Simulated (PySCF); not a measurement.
# SiNH2BrClF (SMILES N[Si](F)(Cl)Br) at r2SCAN/def2-SVP

Aim: the vertical ionisation energy of SiNH2BrClF at r2SCAN/def2-SVP, from 2 runs. 

Program for the calculation: PySCF 2.14.0.

**1. The system as given**

The species is SiNH2BrClF (7 atoms), meant as a singlet with charge 0. As SMILES, `N[Si](F)(Cl)Br`. The coordinates come from a PBE0-D4/def2-TZVP relaxation. This is one conformer, not always the lowest.

Bond lengths: N1–Si2 1.676 Å, Si2–F3 1.585 Å, Si2–Cl4 2.029 Å, Si2–Br5 2.194 Å, N1–H6 1.005 Å, N1–H7 1.005 Å. Angles: N1–Si2–F3 114.8°, N1–Si2–Cl4 109.0°, N1–Si2–Br5 109.5°, F3–Si2–Cl4 105.7°, F3–Si2–Br5 105.5°, Cl4–Si2–Br5 112.4°, Si2–N1–H6 122.7°, Si2–N1–H7 122.5°, H6–N1–H7 113.9°.

**2. A single-point energy at r2SCAN/def2-SVP**

Contents of mol.xyz:

```xyz
7
BrClFH2NSi
N      0.804700    -0.380600     0.652300
Si    -0.391200     0.141600    -0.399500
F     -0.097000    -0.140000    -1.931600
Cl    -2.114500    -0.843600     0.018800
Br    -0.611300     2.318500    -0.235800
H      1.632600     0.156800     0.842400
H      0.838300    -1.320500     1.007800
```

Contents of calc.py:

```python
# N[Si](F)(Cl)Br
from pyscf import gto, dft

mol = gto.M(
    atom='mol.xyz',
    max_memory=1860,
    verbose=3,
    charge=0,
    basis='def2-svp',
    spin=0,
)

ks = dft.RKS(mol, xc='r2scan')
ks.grids.level = 0
ks.conv_tol = 1e-10
ks.kernel()
if not ks.converged:
    ks = ks.newton().run(ks.mo_coeff, ks.mo_occ)

etot = ks.e_tot
print('Final energy', etot)
```

Launch:

```sh
OMP_NUM_THREADS=1 python calc.py
```

The program printed:

```text
converged SCF energy = -3479.00627190295
Final energy -3479.00627190295
```

It took 4.2 s on 1 thread of Arm Neoverse V1, shared host; peak memory 0.27 GiB.

**3. The doublet cation, same level**

Contents of calc.py:

```python
from pyscf import gto, dft

mol = gto.M(
    atom='''
N      1.520663    -0.719230     1.232668
Si    -0.739261     0.267585    -0.754946
F     -0.183303    -0.264562    -3.650195
Cl    -3.995826    -1.594173     0.035527
Br    -1.155190     4.381330    -0.445597
H      3.085167     0.296309     1.591905
H      1.584157    -2.495383     1.904466
''',
    charge=1,
    spin=1,
    unit='bohr',
    verbose=4,
    max_memory=1860,
    basis='def2-svp',
)

mf = dft.UKS(mol)
mf.xc = 'r2scan'
mf.conv_tol = 1e-10
mf.grids.level = 0
mf.kernel()
if not mf.converged:
    mf = mf.newton().run(mf.mo_coeff, mf.mo_occ)

e_tot = mf.e_tot
print('E = %.10f Eh' % e_tot)
```

Launch:

```sh
OMP_NUM_THREADS=1 python calc.py
```

The program printed:

```text
PySCF version 2.14.0

[... 59 lines left out ...]
WARN: HOMO -0.323775280516012 >= LUMO -0.323775280516009
[... 74 lines left out ...]
converged SCF energy = -3478.62984596014  <S^2> = 0.75567839  2S+1 = 2.0056704
E = -3478.6298459601 Eh
```

It took 8.1 s on 1 thread of Arm Neoverse V1, shared host; peak memory 0.29 GiB.

**4. What came out**

At r2SCAN/def2-SVP:

| quantity | value |
| --- | --- |
| singlet SiNH2BrClF: total energy | -3479.00627 Eh |
| singlet SiNH2BrClF: dipole moment | 2.82 D |
| singlet SiNH2BrClF: HOMO energy | -7.11 eV |
| singlet SiNH2BrClF: LUMO energy | 0.02 eV |
| singlet SiNH2BrClF: HOMO–LUMO gap | 7.13 eV |
| doublet cation: total energy | -3478.62985 Eh |
| doublet cation: HOMO energy (highest over α and β) | -13.38 eV |
| doublet cation: LUMO energy (lowest over α and β) | -13.19 eV |
| doublet cation: ⟨S²⟩ | 0.756 |
| vertical ionisation energy (to the doublet cation) | 10.243 eV |

**Reading.** The vertical ionisation energy comes to 10.24 eV (988 kJ/mol). The negative HOMO energy of the first species, 7.11 eV, lies 3.14 eV below that difference. Mulliken charges (singlet SiNH2BrClF) run from -0.39 on N1 to +0.89 on Si2; they depend strongly on the basis. Mulliken charges (doublet cation) run from -0.23 on F3 to +0.91 on Si2; they depend strongly on the basis.
